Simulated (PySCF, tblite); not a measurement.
**BeH2F3+, ions with solvent: NMR shifts, interaction energy, infrared bands, spin-spin couplings and core binding energies**

What NMR shifts, interaction energy, infrared bands, spin-spin couplings and core binding energies should one expect for `[Be+2]` with `F[H-]F` with `F`?

Computed with tblite 0.8.0 and PySCF 2.14.0; each step states its level. No surroundings beyond the atoms listed, unless a continuum is named. Atoms count from 0, parts from 1.

## 1. The system as given

6 atoms, charge 1, multiplicity 1; geometry: rigid parts in contact. Parts: 1 = atom 0, `[Be+2]`, charge 2; 2 = atoms 1–3, `F[H-]F`, charge -1; 3 = atoms 4–5, `F`, charge 0.

## 2. Docking the parts with GFN2-xTB

Job settings and geometry (Å):

```
{"job": {"kind": "dock", "xc": "GFN2-xTB", "basis": "xTB"}, "charge": 1, "multiplicity": 1, "parts": [{"atoms": "0-0", "charge": 2, "multiplicity": 1}, {"atoms": "1-3", "charge": -1, "multiplicity": 1}, {"atoms": "4-5", "charge": 0, "multiplicity": 1}]}
Be    -0.301219     0.206786     1.154289
F      0.806250     1.046713     1.881349
H      1.282975     1.820054     1.581443
F     -0.610697     0.769591    -0.063349
F     -0.817516    -0.958771     1.958054
H     -0.996463    -1.658412     2.558903
```

With the program's defaults for keys left out, this is: GFN2-xTB search for minima from random contacts, gas phase.

Run with:

```
> OMP_NUM_THREADS=1 python cluster_run.py task.json out
```

The driver reads the jobs from task.json and runs them one after another.

What it wrote:

```text
step      E/eV     max force
  0    -421.93707    0.921
  1    -421.95183    0.316
  2    -421.95784    0.393
  3    -421.97715    0.507
  4    -421.99023    0.459
  5    -421.99746    0.284
  6    -422.00497    0.375
  7    -422.01662    0.594
  8    -422.02867    0.603
  9    -422.03824    0.443
 10    -422.04393    0.283
 11    -422.04866    0.360
 12    -422.05528    0.498
 13    -422.06692    0.303
 14    -422.07162    0.219
 15    -422.07248    0.316
 16    -422.07465    0.182
 17    -422.07833    0.097
 18    -422.07861    0.050
 19    -422.07871    0.034
 20    -422.07881    0.029
 21    -422.07886    0.027
 22    -422.07889    0.029
 23    -422.07893    0.024
 24    -422.07896    0.019
 25    -422.07897    0.015

distinct minima (kcal/mol above the one taken): 0.00
binding energy -1008.831 kcal/mol
```

The steps of the relaxation:

```csv
step,energy from step 0 (eV),largest force (eV/Å)
0,0.0000,0.9200
1,-0.0148,0.3158
2,-0.0208,0.3930
3,-0.0401,0.5070
4,-0.0532,0.4592
5,-0.0604,0.2843
6,-0.0679,0.3750
7,-0.0795,0.5945
8,-0.0916,0.6035
9,-0.1012,0.4426
10,-0.1069,0.2835
11,-0.1116,0.3592
12,-0.1182,0.4970
13,-0.1298,0.3037
14,-0.1345,0.2194
15,-0.1354,0.3156
16,-0.1376,0.1826
17,-0.1413,0.0967
18,-0.1415,0.0497
19,-0.1416,0.0339
20,-0.1417,0.0295
21,-0.1418,0.0273
22,-0.1418,0.0292
23,-0.1419,0.0239
24,-0.1419,0.0194
25,-0.1419,0.0147
```

Close pairs (by a distance rule), those that changed most:

```csv
bond,before (Å),after (Å),change (Å)
Be0–F4,1.507,1.573,+0.066
Be0–F3,1.377,1.357,-0.020
F4–H5,0.939,0.952,+0.013
F1–H2,0.957,0.952,-0.004
Be0–F1,1.569,1.572,+0.003
```

The start already departs from the parts as drawn, at H2–F3, Be0–F1, Be0–F3, Be0–F4.

Contacts between the parts in the structure taken on (a selection, picked against the atoms' radii; other short pairs can be missing):

```csv
atoms,distance (Å),kind (by distance and angle),angle (°)
Be0···F3,1.36,bonding distance,–
Be0···F1,1.57,bonding distance,–
Be0···F4,1.57,bonding distance,–
```

## 3. Geometry optimisation at PBE0-D3(BJ)/def2-SVPD

Job settings and geometry (Å):

```
{"job": {"xc": "PBE0", "basis": "def2-SVPD", "d3": "d3bj", "grid": 2, "kind": "geom", "shake": 0.01}, "charge": 1, "multiplicity": 1, "parts": [{"atoms": "0-0", "charge": 2, "multiplicity": 1}, {"atoms": "1-3", "charge": -1, "multiplicity": 1}, {"atoms": "4-5", "charge": 0, "multiplicity": 1}]}
Be    -0.285101     0.258141     1.083049
F      0.817000     1.163573     1.720737
H      1.462809     1.826778     1.898891
F     -0.833775     0.508439    -0.139465
F     -0.694153    -0.903799     2.032688
H     -1.082409    -1.659177     2.451698
```

What it wrote:

```text
step   0  E = -314.76065051  max force = 0.018203
step   1  E = -314.76746960  max force = 0.009095
step   2  E = -314.76898494  max force = 0.008668
step   3  E = -314.76982395  max force = 0.008762
step   4  E = -314.77303340  max force = 0.002243
step   5  E = -314.77318424  max force = 0.000850
step   6  E = -314.77323538  max force = 0.000818
step   7  E = -314.77324053  max force = 0.000730
step   8  E = -314.77324087  max force = 0.000325
optimisation converged
```

Wall time 21 s (1 thread of Arm Neoverse V1, shared host); peak memory 0.44 GiB.

Step by step:

```csv
step,energy from step 0 (eV),largest force component (eV/Å)
0,0.0000,0.9360
1,-0.1856,0.4677
2,-0.2268,0.4457
3,-0.2496,0.4506
4,-0.3370,0.1153
5,-0.3411,0.0437
6,-0.3425,0.0421
7,-0.3426,0.0375
8,-0.3426,0.0167
```

Close pairs (by a distance rule), those that changed most:

```csv
bond,before (Å),after (Å),change (Å)
Be0–F4,1.555,1.612,+0.057
Be0–F1,1.562,1.614,+0.051
Be0–F3,1.363,1.374,+0.011
F4–H5,0.947,0.943,-0.004
F1–H2,0.943,0.943,+0.000
```

The end geometry stands in the next job.

```csv
at the end point,value
point group (found at 0.08 Å tolerance),C2v
"rotational constants (GHz, main isotopes)","7.254, 6.930, 3.544"
```

Contacts at the end point (a selection, picked against the atoms' radii; other short pairs can be missing):

```csv
atoms,distance (Å),kind (by distance and angle),angle (°)
Be0···F3,1.37,bonding distance,–
Be0···F4,1.61,bonding distance,–
Be0···F1,1.61,bonding distance,–
Be0···H5,2.30,inside the van der Waals sum,–
Be0···H2,2.30,inside the van der Waals sum,–
```

Against the parts relaxed at this level the binding energy is -524.9 kcal/mol, without counterpoise.

## 4. Shielding tensors: PBE0/aug-pcSseg-2

Job settings and geometry (Å):

```
{"job": {"kind": "nmr", "xc": "PBE0", "basis": "aug-pcSseg-2"}, "charge": 1, "multiplicity": 1, "parts": [{"atoms": "0-0", "charge": 2, "multiplicity": 1}, {"atoms": "1-3", "charge": -1, "multiplicity": 1}, {"atoms": "4-5", "charge": 0, "multiplicity": 1}]}
Be    -0.251408     0.247999     1.180023
F      0.897314     1.115991     1.908561
H      1.329150     1.880317     1.564667
F     -0.817013     0.436157    -0.057689
F     -0.570049    -0.896781     2.269538
H     -1.203652    -1.589737     2.182447
```

Level: GIAO PBE0/aug-pcSseg-2 NMR shielding, non-relativistic, gas phase.

What it wrote:

```text
coarse grid: 5560 points
cycle   1  E = -315.0626535654  dE =  5.632e-01  |g| = 7.466e-01  |ddm| = 1.756e+00
cycle   2  E = -314.9487648326  dE =  1.139e-01  |g| = 1.172e+00  |ddm| = 1.144e+00
cycle   3  E = -315.1515787056  dE = -2.028e-01  |g| = 1.120e-01  |ddm| = 6.797e-01
cycle   4  E = -315.1530501700  dE = -1.471e-03  |g| = 5.219e-02  |ddm| = 7.542e-02
cycle   5  E = -315.1534054050  dE = -3.552e-04  |g| = 6.516e-03  |ddm| = 2.258e-02
cycle   6  E = -315.1534107463  dE = -5.341e-06  |g| = 4.362e-04  |ddm| = 4.555e-03
final grid: 56584 points
cycle   7  E = -315.1441402619  dE = -2.922e-04  |g| = 4.980e-03  |ddm| = 6.907e-02
cycle   8  E = -315.1441394074  dE =  8.545e-07  |g| = 5.377e-03  |ddm| = 5.913e-03
cycle   9  E = -315.1441431813  dE = -3.774e-06  |g| = 1.007e-03  |ddm| = 2.891e-03
cycle  10  E = -315.1441433057  dE = -1.244e-07  |g| = 3.658e-04  |ddm| = 5.803e-04
cycle  11  E = -315.1441433238  dE = -1.816e-08  |g| = 5.945e-05  |ddm| = 1.673e-04
cycle  12  E = -315.1441433243  dE = -4.605e-10  |g| = 7.491e-06  |ddm| = 3.307e-05
converged SCF energy = -315.1441433243

GIAO shielding tensors (ppm)
atom      isotropic    diamagn.    paramagn.     s11        s22        s33       span
  0 Be     106.411     143.492     -37.081     86.705     93.855    138.673     51.968
  1 F      393.291     466.251     -72.960    371.020    371.141    437.713     66.693
  2 H       22.969      24.870      -1.900     14.221     15.450     39.237     25.017
  3 F      336.640     465.039    -128.399    226.920    345.151    437.849    210.929
  4 F      393.045     465.926     -72.881    370.817    371.113    437.205     66.387
  5 H       22.965      24.754      -1.789     14.217     15.469     39.211     24.993

== part 1 alone, relaxed ==
coarse grid: 1064 points
cycle   1  E = -13.6266226299  dE =  1.007e+00  |g| = 4.807e-02  |ddm| = 1.043e+00
cycle   2  E = -13.6268830799  dE = -2.604e-04  |g| = 4.372e-04  |ddm| = 3.249e-02
cycle   3  E = -13.6268831008  dE = -2.092e-08  |g| = 1.647e-06  |ddm| = 6.485e-04
final grid: 11032 points
cycle   4  E = -13.6278095169  dE = -8.308e-08  |g| = 9.868e-06  |ddm| = 1.004e-03
cycle   5  E = -13.6278095169  dE = -1.004e-11  |g| = 1.276e-07  |ddm| = 1.835e-05
converged SCF energy = -13.6278095169

GIAO shielding tensors (ppm)
atom      isotropic    diamagn.    paramagn.     s11        s22        s33       span
  0 Be     130.386     130.386      -0.000    130.386    130.386    130.386      0.000

== part 2 alone, relaxed ==
coarse grid: 2792 points
cycle   1  E = -200.1351026324  dE = -1.889e-01  |g| = 8.682e-01  |ddm| = 9.811e-01
cycle   2  E = -199.9071845008  dE =  2.279e-01  |g| = 1.519e+00  |ddm| = 1.173e+00
cycle   3  E = -200.2610063447  dE = -3.538e-01  |g| = 2.845e-02  |ddm| = 8.338e-01
cycle   4  E = -200.2611412392  dE = -1.349e-04  |g| = 1.217e-02  |ddm| = 3.326e-02
cycle   5  E = -200.2611612910  dE = -2.005e-05  |g| = 2.743e-03  |ddm| = 1.068e-02
cycle   6  E = -200.2611624068  dE = -1.116e-06  |g| = 1.548e-04  |ddm| = 1.977e-03
final grid: 28584 points
cycle   7  E = -200.2633355036  dE = -5.742e-05  |g| = 3.226e-03  |ddm| = 6.324e-02
cycle   8  E = -200.2633346792  dE =  8.244e-07  |g| = 3.981e-03  |ddm| = 2.768e-03
cycle   9  E = -200.2633368325  dE = -2.153e-06  |g| = 4.348e-04  |ddm| = 1.847e-03
cycle  10  E = -200.2633368557  dE = -2.325e-08  |g| = 7.654e-05  |ddm| = 1.703e-04
cycle  11  E = -200.2633368561  dE = -3.432e-10  |g| = 5.906e-05  |ddm| = 5.652e-05
cycle  12  E = -200.2633368566  dE = -4.927e-10  |g| = 7.026e-06  |ddm| = 2.706e-05
converged SCF energy = -200.2633368566

GIAO shielding tensors (ppm)
atom      isotropic    diamagn.    paramagn.     s11        s22        s33       span
  0 F      396.074     482.783     -86.709    352.027    352.027    484.168    132.141
  1 H       13.625      12.839       0.786     -4.658     -4.658     50.191     54.849
  2 F      396.070     482.782     -86.712    352.021    352.021    484.168    132.147

== part 3 alone, relaxed ==
coarse grid: 1712 points
cycle   1  E = -100.3588120824  dE = -3.802e-02  |g| = 4.981e-01  |ddm| = 7.162e-01
cycle   2  E = -100.3194933342  dE =  3.932e-02  |g| = 7.420e-01  |ddm| = 4.560e-01
cycle   3  E = -100.3985333552  dE = -7.904e-02  |g| = 2.371e-02  |ddm| = 2.578e-01
cycle   4  E = -100.3986103284  dE = -7.697e-05  |g| = 4.336e-03  |ddm| = 1.028e-02
cycle   5  E = -100.3986121636  dE = -1.835e-06  |g| = 3.776e-04  |ddm| = 1.355e-03
final grid: 16976 points
cycle   6  E = -100.3950232398  dE = -2.825e-05  |g| = 3.574e-03  |ddm| = 1.586e-02
cycle   7  E = -100.3950219099  dE =  1.330e-06  |g| = 4.666e-03  |ddm| = 2.369e-03
cycle   8  E = -100.3950248504  dE = -2.941e-06  |g| = 1.981e-04  |ddm| = 1.493e-03
cycle   9  E = -100.3950248552  dE = -4.799e-09  |g| = 1.597e-05  |ddm| = 5.657e-05
cycle  10  E = -100.3950248553  dE = -3.358e-11  |g| = 3.093e-06  |ddm| = 9.923e-06
converged SCF energy = -100.3950248553

GIAO shielding tensors (ppm)
atom      isotropic    diamagn.    paramagn.     s11        s22        s33       span
  0 F      411.232     466.538     -55.306    376.081    376.081    481.534    105.453
  1 H       29.213      29.197       0.016     21.781     21.781     44.077     22.295
```

Run time: 15 s. Hardware: 1 thread of Arm Neoverse V1, shared host; peak memory 0.72 GiB.

No reference compound was run at this level, so shieldings alone are listed. Each atom is listed at this fixed geometry, with no averaging over motion; a spectrum would average atoms that exchange fast.

```csv
atoms,σ (ppm)
H5,22.97
H2,22.97
Be0,106
F3,336.6
F4,393.0
F1,393.3
```

Charges from the same density, by scheme (e):

```csv
atoms,IAO,Hirshfeld,ESP fit
Be0,1.70,0.55,0.84
F1,-0.47,0.01,-0.23
F3,-0.86,-0.27,-0.43
F4,-0.47,0.01,-0.23
```

Mulliken charges and Mayer bond orders break down with diffuse functions, so they are left out here.

With diffuse functions Mulliken charges and Mayer bond orders lose their meaning; the other schemes are steadier.

(Continued in part 2 of 4.)
